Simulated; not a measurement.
**O on a two-dimensional sheet of GeSe of the puckered type: a line through an energy map**

One line of a two-coordinate grid on O on a two-dimensional sheet of GeSe of the puckered type (4 atoms of substrate and one adsorbate in a 1 × 1 cell): position of O5 along the first surface vector, from above Se3 is varied, at position of O5 along the second surface vector, from above Se3 = 0.167.

Computed with an electronic-structure code (DFT PBE+D3(BJ), scalar-relativistic, plane waves, PAW, unless a step's input says otherwise).

1 further run of the same task is left out (set aside as unsound or not needed).

## 1. The structure to begin with

The structure is triclinic, space group P1 (No. 1). Conventional cell: a = 3.962 Å, b = 4.235 Å, c = 19.703 Å, α = 90.00°, β = 90.00°, γ = 90.00°. Ge (site symmetry 1) has 3 Se at 2.54 to 2.66 Å as nearest neighbours. Se (site symmetry 1) is surrounded by 3 Ge at 2.54 to 2.66 Å. O (site symmetry 1) is surrounded by 1 Se at 3.17 Å.

Coordinates:

```xyz
5
Lattice="4.2351 0.0000 0.0000 0.0000 3.9621 0.0000 0.0000 0.0000 19.7029" Properties=species:S:1:pos:R:3 pbc="T T T"
Ge    0.2991    0.9905    6.5116
Ge    2.4166    2.9716    4.0912
Se    2.0726    2.9716    6.6029
Se    4.1901    0.9905    4.0000
O     2.0726    3.6319    9.7029
```

This is the geometry of the first run shown, built on a cell relaxed beforehand with the same method.

## 2. What is varied

Atoms count from 1 in the order of the input.

O is moved over the surface cell at a fixed height above a rigid substrate; the origin of the map has the adsorbate above Se3; the height is held at 3.10 Å.

First coordinate, position of O5 along the first surface vector, from above Se3: 6 values from 0.000 to 0.833, periodic. Second coordinate, position of O5 along the second surface vector, from above Se3: 6 values from 0.000 to 0.833, periodic.

Nothing else is relaxed. Points are written as (first, second).

The two vectors of the plane (Å): (4.235, 0.000, 0.000); (0.000, 3.962, 0.000).

## 3. Grid point (0/6, 1/6) of the map's two axes

A dipole layer in the vacuum cancels the field that periodic copies would set up if the slab's two faces differ.

Input file input.yaml:

```yaml
crystal:
  lattice:
    - [4.2351072793, 0.0, 0.0]
    - [0.0, 3.9620833977, 0.0]
    - [0.0, 0.0, 19.7028722899]
  atoms:
    - { symbol: Ge, position: [0.0706158829, 0.25, 0.3304911327] }
    - { symbol: Ge, position: [0.5706158829, 0.75, 0.2076472734] }
    - { symbol: Se, position: [0.4893841171, 0.75, 0.3351223209] }
    - { symbol: Se, position: [0.9893841171, 0.25, 0.2030160852] }
    - { symbol: O, position: [0.4893841171, 0.9166666667, 0.4924597869], spin: 2.0 }
basis:
  ecutwfc: 420
kpoints:
  mp_grid: { grid: [6, 7, 1] }
hamiltonian:
  xc: pbe
  pseudopotentials: { kind: paw, paw: { folder: soft_1 } }
  dispersion: d3bj
scf:
  occupations: { method: gaussian, width: 0.05 }
output:
  forces: true
  eigenvalues: true
  populations: true
magnetization:
  spin_polarized: true
efield:
  axis: 3
  dipole_correction: true
  ramp_width: 0.04
```

Run with:

```sh
$ dft run input.yaml --threads 2 --pin off --max-ram 6144MiB --backend cpu --events-out ev --progress --plain --runs-dir out
```

The program printed, shortened:

```text
Warning: RAYON_NUM_THREADS=2 ignored (pool sized by the plan → 2); use --threads N
[...]
Pseudopotentials: kind: paw
Pseudopotential: Ge, paw, valence charge 14, recommended cutoff 420 eV (normal), <dir>
Pseudopotential: Se, paw, valence charge 16, recommended cutoff 420 eV (normal), <dir>
Pseudopotential: O, paw, valence charge 6, recommended cutoff 420 eV (normal), <dir>
Functional definition: PBE
[...]
Crystal: 5 atoms, lattice volume = 330.611 Å³
Basis set: ecut = 420 eV, 6443 PW (Γ), exchange–correlation on 60×54×270 points (8 copies of the dense FFT grid, shifted against one another)
Bands: 41, of which v1, the nominal top of the filled ones, is band 33 counted from 1 (32 counted from 0)
Symmetry: 1 space group operations
k-points: 22 of 42 (time reversal used)
[...]
Starting moments: Σ|m| = 2 μB on 1 of 5 sites
[...]
SCF iter   1: F=—  HF=-20093.922420 eV  |F-HF|=—  |Δ(HF+E_count)|=         —  Δρ=6.45e-2 (↑8.33e-3 ↓6.45e-2)  dr2=6.01e1  dr2_m=2.89e0  M=0.114 μB ∫|m|=0.395 μB  β_m=0.30  ethr=3.10e-3  p=-0.000 e·Å  D=-4.58e-6 V/Å  ΔV_dip=0.00 eV  dr2_dipole=1.99e1  V_vac-E_F(+/−)=6.54/6.54 eV  ⟨swp⟩=8.5 [...]
spin=Collinear: Resta preconditioning applied to the charge; magnetization (m = ρ↑ − ρ↓) channel mixes plain (no charge-response kernel on spin).
[...]
spin-set hold released at iteration 5 (site moments contracting): the magnetisation degrees of freedom join the quasi-Newton model from the next iteration; the mixer history was flushed
[...]
an eigenvalue changed by more than its tolerance at an iteration that met the thresholds in force, so the SCF went on 1 time: the last check found none over its tolerance
Magnetization: 1.9869 μB (33.9934 up, 32.0066 down)
Absolute magnetization: 2.0253 μB (∫|ρ↑−ρ↓|, with the PAW one-centre terms)
Spin contamination: 0.0102 ħ² per cell (⟨S²⟩ above its minimum at these occupations)
Per-site moments (μB) at R_I (Å): [(0.004083162100876132, 1.0457189376960017), (0.022047208679422985, 1.0457189376960017), (0.03710551688948463, 1.0457189376960017), (0.014294354724224745, 1.0457189376960017), (1.8163809284970271, 1.307440107690072)]
Free energy (F): -20092.059077 eV
[...]
E sigma→0 (E₀):  -20092.058586 eV
Entropy (-TS):   -0.000982 eV (-0.196 meV/atom)
Fermi energy:    -1.623693 eV
Dipole field:    D = -0.108803 V/Å  (p = -0.198792 e·Å, saw-weighted, corrected)
Work function:   Φ+ = 6.7632 eV   Φ− = 4.6194 eV
Levels:          The Fermi level and band energies are counted from a zero that moves with the ramp; work functions are not
[...]
--- Forces (eV/Å), atoms counted from 1 ---
  atom   1  Ge    -0.00801652    -0.03193590     0.28923326
  atom   2  Ge     0.06074460     0.00755800     0.08719322
  atom   3  Se     0.00768861     0.04961683     0.10522550
  atom   4  Se    -0.04525592    -0.00240843    -0.16031780
  atom   5  O     -0.01515481    -0.02283414    -0.32134416
[...]
--- Band table (eV; the first three rows and the last of 44) ---
[...]
--- Löwdin populations: 5 sites ---
  site symbol       q [e]    m [muB]
     0     Ge     13.7693     0.0046
     1     Ge     13.8198     0.0503
     2     Se     16.0311     0.0423
     3     Se     16.1044     0.0209
     4      O      6.1096     1.8697
  spilling = 0.002512 (of n_electrons = 66.000000)
```

It took 44 s on 2 threads of Intel Xeon 6975P-C (Granite Rapids), shared host; peak memory 0.8 GiB.

This gives work function 6.76 eV (top face), 4.62 eV (bottom face); gap on the mesh 0.09 eV, too small against the smearing to count; dipole along +c -0.199 e·Å per cell.

## 4. Point (1/6, 1/6) of the map's two axes

input.yaml: that of step 3 with these lines changed.

```diff
@@ -10,3 +10,3 @@
     - { symbol: Se, position: [0.9893841171, 0.25, 0.2030160852] }
-    - { symbol: O, position: [0.4893841171, 0.9166666667, 0.4924597869], spin: 2.0 }
+    - { symbol: O, position: [0.6560507838, 0.9166666667, 0.4924597869], spin: 2.0 }
 basis:
```

Run with:

```sh
$ dft run input.yaml --threads 2 --pin off --max-ram 6144MiB --backend cpu --events-out ev --progress --plain --runs-dir out
```

The program printed, shortened:

```text
Warning: RAYON_NUM_THREADS=2 ignored (pool sized by the plan → 2); use --threads N
[...]
[... 5 set-up lines as earlier in the session ...]
[...]
Crystal: 5 atoms, lattice volume = 330.611 Å³
Basis set: ecut = 420 eV, 6443 PW (Γ), exchange–correlation on 60×54×270 points (8 copies of the dense FFT grid, shifted against one another)
Bands: 41, of which v1, the nominal top of the filled ones, is band 33 counted from 1 (32 counted from 0)
[... 1 set-up line as earlier in the session ...]
k-points: 22 of 42 (time reversal used)
[...]
Starting moments: Σ|m| = 2 μB on 1 of 5 sites
[...]
Free energy (F): -20092.044337 eV
[...]
E sigma→0 (E₀):  -20092.043499 eV
Entropy (-TS):   -0.001677 eV (-0.335 meV/atom)
Fermi energy:    -1.643605 eV
Dipole field:    D = -0.109052 V/Å  (p = -0.199246 e·Å, saw-weighted, corrected)
Work function:   Φ+ = 6.7971 eV   Φ− = 4.6485 eV
Levels:          The Fermi level and band energies are counted from a zero that moves with the ramp; work functions are not
[...]
--- Forces (eV/Å), atoms counted from 1 ---
  atom   1  Ge    -0.06381074    -0.02204698     0.27011564
  atom   2  Ge     0.05760010     0.00752349     0.09248666
  atom   3  Se     0.06705745     0.03906283     0.08665497
  atom   4  Se    -0.04664689    -0.00209296    -0.16704638
  atom   5  O     -0.01419674    -0.02245926    -0.28218075
[...]
--- Band table (eV; the first three rows and the last of 44) ---
[...]
--- Löwdin populations: 5 sites ---
  site symbol       q [e]    m [muB]
     0     Ge     13.7682     0.0045
     1     Ge     13.8204     0.0383
     2     Se     16.0345     0.0379
     3     Se     16.1033     0.0170
     4      O      6.1079     1.8724
  spilling = 0.002510 (of n_electrons = 66.000000)
```

It took 37 s on 2 threads of Intel Xeon 6975P-C (Granite Rapids), shared host; peak memory 0.81 GiB.

Read from this run: work function 6.80 eV (top face), 4.65 eV (bottom face); gap on the mesh 0.04 eV, too small against the smearing to count; dipole along +c -0.199 e·Å per cell.

## 5. Point (2/6, 1/6) of the map's two axes

input.yaml: that of step 4 with these lines changed.

```diff
@@ -10,3 +10,3 @@
     - { symbol: Se, position: [0.9893841171, 0.25, 0.2030160852] }
-    - { symbol: O, position: [0.6560507838, 0.9166666667, 0.4924597869], spin: 2.0 }
+    - { symbol: O, position: [0.8227174505, 0.9166666667, 0.4924597869], spin: 2.0 }
 basis:
```

Run with:

```sh
$ dft run input.yaml --threads 2 --pin off --max-ram 6144MiB --backend cpu --events-out ev --progress --plain --runs-dir out
```

The program printed, shortened:

```text
[...]
this state was not tested for a lower state beside it, because the mixer in use, unlike msr1, does not test its closes by its own steps (another_mixer; see scf.mixing.algorithm and scf.lower_state_search)
SCF converged after 32 iterations
Magnetization: 1.9048 μB (33.9524 up, 32.0476 down)
Absolute magnetization: 1.9380 μB (∫|ρ↑−ρ↓|, with the PAW one-centre terms)
Spin contamination: 0.0077 ħ² per cell (⟨S²⟩ above its minimum at these occupations)
Per-site moments (μB) at R_I (Å): [(0.00328843280912303, 1.0457189376960017), (0.006012731403494169, 1.0457189376960017), (0.015686536155056646, 1.0457189376960017), (0.0055277405293374755, 1.0457189376960017), (1.8317430959899914, 1.4312598165523225)]
Free energy (F): -20092.039239 eV
[...]
E sigma→0 (E₀):  -20092.037543 eV
Entropy (-TS):   -0.003392 eV (-0.678 meV/atom)
Fermi energy:    -1.814148 eV
Dipole field:    D = -0.114068 V/Å  (p = -0.208411 e·Å, saw-weighted, corrected)
Work function:   Φ+ = 7.0527 eV   Φ− = 4.8052 eV
Levels:          The Fermi level and band energies are counted from a zero that moves with the ramp; work functions are not
[...]
--- Forces (eV/Å), atoms counted from 1 ---
  atom   1  Ge    -0.05227727    -0.03667060     0.27176504
  atom   2  Ge     0.00604692     0.00852461     0.10347082
  atom   3  Se     0.06222688     0.02785112     0.01500760
  atom   4  Se    -0.02525944    -0.00675416    -0.16058054
  atom   5  O      0.00924524     0.00702040    -0.22970072
[...]
--- Band table (eV; the first three rows and the last of 44) ---
[...]
--- Löwdin populations: 5 sites ---
  site symbol       q [e]    m [muB]
     0     Ge     13.7652     0.0005
     1     Ge     13.8243     0.0136
     2     Se     16.0367     0.0174
     3     Se     16.0990     0.0084
     4      O      6.1088     1.8670
  spilling = 0.002515 (of n_electrons = 66.000000)
```

Run time: 35 s. Hardware: 2 threads of Intel Xeon 6975P-C (Granite Rapids), shared host; peak memory 0.83 GiB.

This gives work function 7.05 eV (top face), 4.81 eV (bottom face); dipole along +c -0.208 e·Å per cell.

## 6. Point (3/6, 1/6) of the map's two axes

input.yaml: that of step 5 with these lines changed.

```diff
@@ -10,3 +10,3 @@
     - { symbol: Se, position: [0.9893841171, 0.25, 0.2030160852] }
-    - { symbol: O, position: [0.8227174505, 0.9166666667, 0.4924597869], spin: 2.0 }
+    - { symbol: O, position: [0.9893841171, 0.9166666667, 0.4924597869], spin: 2.0 }
 basis:
```

Run with:

```sh
$ dft run input.yaml --threads 2 --pin off --max-ram 6144MiB --backend cpu --events-out ev --progress --plain --runs-dir out
```

The program printed, shortened:

```text
[...]
this state was not tested for a lower state beside it, because the mixer in use, unlike msr1, does not test its closes by its own steps (another_mixer; see scf.mixing.algorithm and scf.lower_state_search)
SCF converged after 27 iterations
Magnetization: 1.9031 μB (33.9515 up, 32.0485 down)
Absolute magnetization: 1.9353 μB (∫|ρ↑−ρ↓|, with the PAW one-centre terms)
Spin contamination: 0.0076 ħ² per cell (⟨S²⟩ above its minimum at these occupations)
Per-site moments (μB) at R_I (Å): [(0.00931021621723022, 1.0457189376960017), (0.002924842829912243, 1.0457189376960017), (0.012157958432958416, 1.0457189376960017), (0.00959755722953749, 1.0457189376960017), (1.8245345902156045, 1.4317166790683356)]
Free energy (F): -20092.046568 eV
[...]
E sigma→0 (E₀):  -20092.044776 eV
Entropy (-TS):   -0.003585 eV (-0.717 meV/atom)
Fermi energy:    -1.901551 eV
Dipole field:    D = -0.117110 V/Å  (p = -0.213969 e·Å, saw-weighted, corrected)
Work function:   Φ+ = 7.1934 eV   Φ− = 4.8860 eV
Levels:          The Fermi level and band energies are counted from a zero that moves with the ramp; work functions are not
[...]
--- Forces (eV/Å), atoms counted from 1 ---
  atom   1  Ge    -0.00437864    -0.04960893     0.29441580
  atom   2  Ge    -0.01891518     0.00548680     0.09182644
  atom   3  Se     0.03150517     0.02068017    -0.01691086
  atom   4  Se    -0.01267417    -0.00792925    -0.13588119
  atom   5  O      0.00446499     0.03137534    -0.23343597
[...]
--- Band table (eV; the first three rows and the last of 44) ---
[...]
--- Löwdin populations: 5 sites ---
  site symbol       q [e]    m [muB]
     0     Ge     13.7637     0.0064
     1     Ge     13.8280     0.0053
     2     Se     16.0356     0.0163
     3     Se     16.0961     0.0162
     4      O      6.1105     1.8608
  spilling = 0.002516 (of n_electrons = 66.000000)
```

Run time: 33 s. Hardware: 2 threads of Intel Xeon 6975P-C (Granite Rapids), shared host; peak memory 0.82 GiB.

From the log: work function 7.19 eV (top face), 4.89 eV (bottom face); dipole along +c -0.214 e·Å per cell.

## 7. Point (4/6, 1/6) of the map's two axes

input.yaml: that of step 6 with these lines changed.

```diff
@@ -10,3 +10,3 @@
     - { symbol: Se, position: [0.9893841171, 0.25, 0.2030160852] }
-    - { symbol: O, position: [0.9893841171, 0.9166666667, 0.4924597869], spin: 2.0 }
+    - { symbol: O, position: [1.1560507838, 0.9166666667, 0.4924597869], spin: 2.0 }
 basis:
```

Run with:

```sh
$ dft run input.yaml --threads 2 --pin off --max-ram 6144MiB --backend cpu --events-out ev --progress --plain --runs-dir out
```

The program printed, shortened:

```text
Warning: RAYON_NUM_THREADS=2 ignored (pool sized by the plan → 2); use --threads N
[...]
[... 5 set-up lines as earlier in the session ...]
[...]
Crystal: 5 atoms, lattice volume = 330.611 Å³
Basis set: ecut = 420 eV, 6443 PW (Γ), exchange–correlation on 60×54×270 points (8 copies of the dense FFT grid, shifted against one another)
Bands: 41, of which v1, the nominal top of the filled ones, is band 33 counted from 1 (32 counted from 0)
[... 1 set-up line as earlier in the session ...]
k-points: 22 of 42 (time reversal used)
[...]
Starting moments: Σ|m| = 2 μB on 1 of 5 sites
[...]
Free energy (F): -20092.050793 eV
[...]
E sigma→0 (E₀):  -20092.048811 eV
Entropy (-TS):   -0.003964 eV (-0.793 meV/atom)
Fermi energy:    -1.891951 eV
Dipole field:    D = -0.113854 V/Å  (p = -0.208019 e·Å, saw-weighted, corrected)
Work function:   Φ+ = 7.1406 eV   Φ− = 4.8974 eV
Levels:          The Fermi level and band energies are counted from a zero that moves with the ramp; work functions are not
[...]
--- Forces (eV/Å), atoms counted from 1 ---
  atom   1  Ge    -0.01843182    -0.05831605     0.31553150
  atom   2  Ge     0.00056648     0.00810446     0.10017874
  atom   3  Se     0.01993141     0.03495541     0.01328194
  atom   4  Se    -0.01777252    -0.00931301    -0.19472688
  atom   5  O      0.01572170     0.02455350    -0.23425320
[...]
--- Band table (eV; the first three rows and the last of 44) ---
[...]
--- Löwdin populations: 5 sites ---
  site symbol       q [e]    m [muB]
     0     Ge     13.7643    -0.0003
     1     Ge     13.8233     0.0183
     2     Se     16.0373     0.0158
     3     Se     16.1005     0.0081
     4      O      6.1086     1.8614
  spilling = 0.002516 (of n_electrons = 66.000000)
```

Wall time 32 s (2 threads of Intel Xeon 6975P-C (Granite Rapids), shared host); peak memory 0.82 GiB.

From the log: work function 7.14 eV (top face), 4.90 eV (bottom face); dipole along +c -0.208 e·Å per cell.

## 8. The run at (5/6, 1/6) of the map's two axes

input.yaml: that of step 7 with these lines changed.

```diff
@@ -10,3 +10,3 @@
     - { symbol: Se, position: [0.9893841171, 0.25, 0.2030160852] }
-    - { symbol: O, position: [1.1560507838, 0.9166666667, 0.4924597869], spin: 2.0 }
+    - { symbol: O, position: [1.3227174505, 0.9166666667, 0.4924597869], spin: 2.0 }
 basis:
```

Run with:

```sh
$ dft run input.yaml --threads 2 --pin off --max-ram 6144MiB --backend cpu --events-out ev --progress --plain --runs-dir out
```

The program printed, shortened:

```text
Warning: RAYON_NUM_THREADS=2 ignored (pool sized by the plan → 2); use --threads N
[...]
[... 5 set-up lines as earlier in the session ...]
[...]
Crystal: 5 atoms, lattice volume = 330.611 Å³
Basis set: ecut = 420 eV, 6443 PW (Γ), exchange–correlation on 60×54×270 points (8 copies of the dense FFT grid, shifted against one another)
Bands: 41, of which v1, the nominal top of the filled ones, is band 33 counted from 1 (32 counted from 0)
[... 1 set-up line as earlier in the session ...]
k-points: 22 of 42 (time reversal used)
[...]
Starting moments: Σ|m| = 2 μB on 1 of 5 sites
[...]
Free energy (F): -20092.059666 eV
[...]
E sigma→0 (E₀):  -20092.057727 eV
Entropy (-TS):   -0.003879 eV (-0.776 meV/atom)
Fermi energy:    -1.701462 eV
Dipole field:    D = -0.112531 V/Å  (p = -0.205602 e·Å, saw-weighted, corrected)
Work function:   Φ+ = 6.9043 eV   Φ− = 4.6872 eV
Levels:          The Fermi level and band energies are counted from a zero that moves with the ramp; work functions are not
[...]
--- Forces (eV/Å), atoms counted from 1 ---
  atom   1  Ge     0.00020869    -0.04717649     0.31992552
  atom   2  Ge     0.03514779     0.00486118     0.09977159
  atom   3  Se    -0.01049718     0.04133606     0.05982294
  atom   4  Se    -0.03434111    -0.00499958    -0.18744002
  atom   5  O      0.00949620     0.00598666    -0.29207655
[...]
--- Band table (eV; the first three rows and the last of 44) ---
[...]
--- Löwdin populations: 5 sites ---
  site symbol       q [e]    m [muB]
     0     Ge     13.7662    -0.0011
     1     Ge     13.8212     0.0377
     2     Se     16.0326     0.0251
     3     Se     16.1029     0.0107
     4      O      6.1110     1.8630
  spilling = 0.002516 (of n_electrons = 66.000000)
```

Wall time 33 s (2 threads of Intel Xeon 6975P-C (Granite Rapids), shared host); peak memory 0.81 GiB.

This gives work function 6.90 eV (top face), 4.69 eV (bottom face); dipole along +c -0.206 e·Å per cell.

## 9. What came out

```
position of O5 along the first surface vector, from above Se3  step  energy (meV)  slope (meV per unit fraction)  band gap on the k-mesh (eV)  magnetic moment (μB per cell)  dipole moment (e·Å)
                                                        0.000     3           0.6                             64                        0.087                          1.987               −0.199
                                                        0.167     4          15.3                             60                        0.041                          1.969               −0.199
                                                        0.333     5          20.4                            −39                        0.000                          1.905               −0.208
                                                        0.500     6          13.1                            −19                        0.000                          1.903               −0.214
                                                        0.667     7           8.9                            −67                        0.000                          1.901               −0.208
                                                        0.833     8           0.0                            −40                        0.000                          1.933               −0.206
```

Energies count from the lowest point of the line. Slopes come from the forces (and the stress, where the cell changes), not from differences of energies.

What this shows: The lowest point of the line is at 0.833. The highest point computed, at 0.333, lies 20.4 meV above the lowest. The gap on the mesh reads zero on part of the line; semilocal functionals close small gaps early. This is one cut through a surface in two coordinates; the map's lowest point lies off it. The host is rigid and the atom is kept to this plane, so wells and barriers of the map are not those of diffusion. The gap on the mesh closes on part of the grid.
